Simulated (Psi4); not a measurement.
# r2SCAN/def2-TZVP (core potential, sweep point 3) run of CH3InO (In(CO)H3)

Aim: the vertical ionisation energy of CH3InO (In(CO)H3) at r2SCAN/def2-TZVP (core potential, sweep point 3), from 2 runs. 

Program for the calculation: Psi4 1.11.

## 1. Starting point

CH3InO: 6 atoms, total charge 0, spin state singlet. SMILES: `[H][In]([H])([H])<-[C-]#[O+]`. The shape comes from GFN1-xTB, which is rough for such elements, and wasn't checked as a minimum.

Bond lengths: In1–C2 2.441 Å, C2–O3 1.120 Å, In1–H4 1.701 Å, In1–H5 1.700 Å, In1–H6 1.701 Å. Angles: In1–C2–O3 178.1°, C2–In1–H4 93.1°, C2–In1–H5 94.1°, C2–In1–H6 93.2°, H4–In1–H5 119.8°, H4–In1–H6 119.5°, H5–In1–H6 119.7°.

## 2. The energy at r2SCAN/def2-TZVP (core potential, sweep point 3)

calc.inp reads:

```
memory 1600 MB

molecule m {
  0 1
  In    -0.014220    -0.000860    -0.949190
  C      0.011440     0.017450     1.491920
  O      0.045080    -0.004700     2.611200
  H      1.683720     0.000680    -1.058710
  H     -0.869060     1.463800    -1.072380
  H     -0.856960    -1.476380    -1.022840
  symmetry c1
}

set {
  basis                def2-TZVP
  puream               true
  scf_type             pk
  dft_radial_points    99
  dft_spherical_points 590
}

energy("r2scan")
print_variables()
```

Run with:

```bash
$ psi4 -n 1 calc.inp calc.out
```

calc.out (excerpt; [...] marks lines left out):

```text
[...]
    !!!  WARNING: ECP capability is in beta. Please check occupations closely.  !!!
[...]
  Running in c1 symmetry.
[...]
  Nuclear repulsion =  101.357920285658309
[...]
  Multiplicity = 1
[...]
  Nalpha       = 19
  Nbeta        = 19
[...]
    Number of basis functions: 130
[...]
   @RKS iter   1:  -305.07021449128371   -9.73920e-01   5.04196e-03 ADIIS/DIIS
[...]
   @RKS iter   9:  -305.26805319104653   -4.23252e-08   2.10515e-07 DIIS
[...]
    Orbital Energies [Eh]
    ---------------------
    Doubly Occupied:
       1A    -19.102087     2A    -10.199111     3A     -4.594707
       4A     -3.003139     5A     -2.992968     6A     -2.992941
       7A     -1.173832     8A     -0.702655     9A     -0.692715
      10A     -0.692696    11A     -0.690725    12A     -0.690679
      13A     -0.581901    14A     -0.489515    15A     -0.489486
      16A     -0.456820    17A     -0.351265    18A     -0.261062
      19A     -0.260967
[...]
  @RKS Final Energy:  -305.26805319104653
   => Energetics <=
    Nuclear Repulsion Energy =            101.3579202856583095
    One-Electron Energy =                -692.1368020111508486
    Two-Electron Energy =                 317.2394726379657186
    DFT Exchange-Correlation Energy =     -31.7286441035197164
    Empirical Dispersion Energy =           0.0000000000000000
    VV10 Nonlocal Energy =                  0.0000000000000000
    Total Energy =                       -305.2680531910465334
[...]
 Multipole Moments:
 ------------------------------------------------------------------------------------
     Multipole            Electronic (a.u.)      Nuclear  (a.u.)        Total (a.u.)
 ------------------------------------------------------------------------------------
 L = 1.  Multiply by 2.5417464519 to convert [e a0] to [Debye]
 Dipole X            :         -0.5639561            0.5696358            0.0056798
 Dipole Y            :         -0.0507920            0.0586625            0.0078704
 Dipole Z            :        -37.9604988           38.6363226            0.6758238
 Magnitude           :                                                    0.6758935
[...]
```

Run time: 52 s. Hardware: 1 thread of Intel Xeon Platinum 8488C (Sapphire Rapids), shared host; peak memory 0.88 GiB.

## 3. The doublet cation, same level

calc.in reads:

```
memory 1.6 GB

molecule {
  1 2
  In    -0.014220    -0.000860    -0.949190
  C      0.011440     0.017450     1.491920
  O      0.045080    -0.004700     2.611200
  H      1.683720     0.000680    -1.058710
  H     -0.869060     1.463800    -1.072380
  H     -0.856960    -1.476380    -1.022840
  units angstrom
  symmetry c1
}

set basis def2-TZVP
set reference uks
set puream true
set scf_type pk
set dft_radial_points 99
set dft_spherical_points 590
set maxiter 150

e, wfn = energy('r2scan', return_wfn=True)
print_variables()
```

Run with:

```bash
$ psi4 -i calc.in -o calc.out -n 1
```

calc.out (excerpt; [...] marks lines left out):

```text
[...]
    !!!  WARNING: ECP capability is in beta. Please check occupations closely.  !!!
[...]
  Running in c1 symmetry.
[...]
  Nuclear repulsion =  101.357920285658309
[...]
  Multiplicity = 2
[...]
  Nalpha       = 19
  Nbeta        = 18
[...]
    Number of basis functions: 130
[...]
   @UKS iter   1:  -304.76505719098964   -6.68762e-01   4.48954e-03 ADIIS/DIIS
[...]
   @UKS iter  24:  -304.89735279381046   -8.35862e-08   7.09159e-07 DIIS
[...]
   @S^2 Observed:                7.639925871E-01
[...]
    Orbital Energies [Eh]
    ---------------------
    Alpha Occupied:
       1A    -19.278739     2A    -10.378016     3A     -4.859989
       4A     -3.265532     5A     -3.263412     6A     -3.255782
       7A     -1.344210     8A     -0.971261     9A     -0.960583
      10A     -0.958558    11A     -0.956016    12A     -0.949115
      13A     -0.752799    14A     -0.688059    15A     -0.658509
      16A     -0.657578    17A     -0.594482    18A     -0.549486
      19A     -0.503010
    Alpha Virtual:
      20A     -0.288012    21A     -0.283861    22A     -0.238167
      23A     -0.202327    24A     -0.140131    25A     -0.139208
[...]
  @UKS Final Energy:  -304.89735279381046
   => Energetics <=
    Nuclear Repulsion Energy =            101.3579202856583095
    One-Electron Energy =                -683.3738506924205467
    Two-Electron Energy =                 308.5675881134935707
    DFT Exchange-Correlation Energy =     -31.4490105005418457
    Empirical Dispersion Energy =           0.0000000000000000
    VV10 Nonlocal Energy =                  0.0000000000000000
    Total Energy =                       -304.8973527938104553
[...]
 Multipole Moments:
 ------------------------------------------------------------------------------------
     Multipole            Electronic (a.u.)      Nuclear  (a.u.)        Total (a.u.)
 ------------------------------------------------------------------------------------
 L = 1.  Multiply by 2.5417464519 to convert [e a0] to [Debye]
 Dipole X            :         -0.0819547            0.5696358            0.4876812
 Dipole Y            :         -0.0682863            0.0586625           -0.0096238
 Dipole Z            :        -38.5814307           38.6363226            0.0548919
 Magnitude           :                                                    0.4908550
[...]
```

It took 2.2 min on 1 thread of Intel Xeon Platinum 8488C (Sapphire Rapids), shared host; peak memory 0.89 GiB.

## 4. Results

At r2SCAN/def2-TZVP (core potential, sweep point 3):

| quantity | value |
| --- | --- |
| singlet CH3InO: total energy | -305.26805 Eh |
| singlet CH3InO: dipole moment | 1.72 D |
| singlet CH3InO: HOMO energy | -7.10 eV |
| singlet CH3InO: LUMO energy | -2.83 eV |
| singlet CH3InO: HOMO–LUMO gap | 4.27 eV |
| doublet cation: total energy | -304.89735 Eh |
| doublet cation: HOMO energy (highest over α and β) | -13.12 eV |
| doublet cation: LUMO energy (lowest over α and β) | -12.94 eV |
| doublet cation: ⟨S²⟩ | 0.764 |
| vertical ionisation energy (to the doublet cation) | 10.087 eV |

The vertical ionisation energy comes to 10.09 eV (973 kJ/mol). The negative HOMO energy of the first species, 7.10 eV, lies 2.99 eV below that difference.
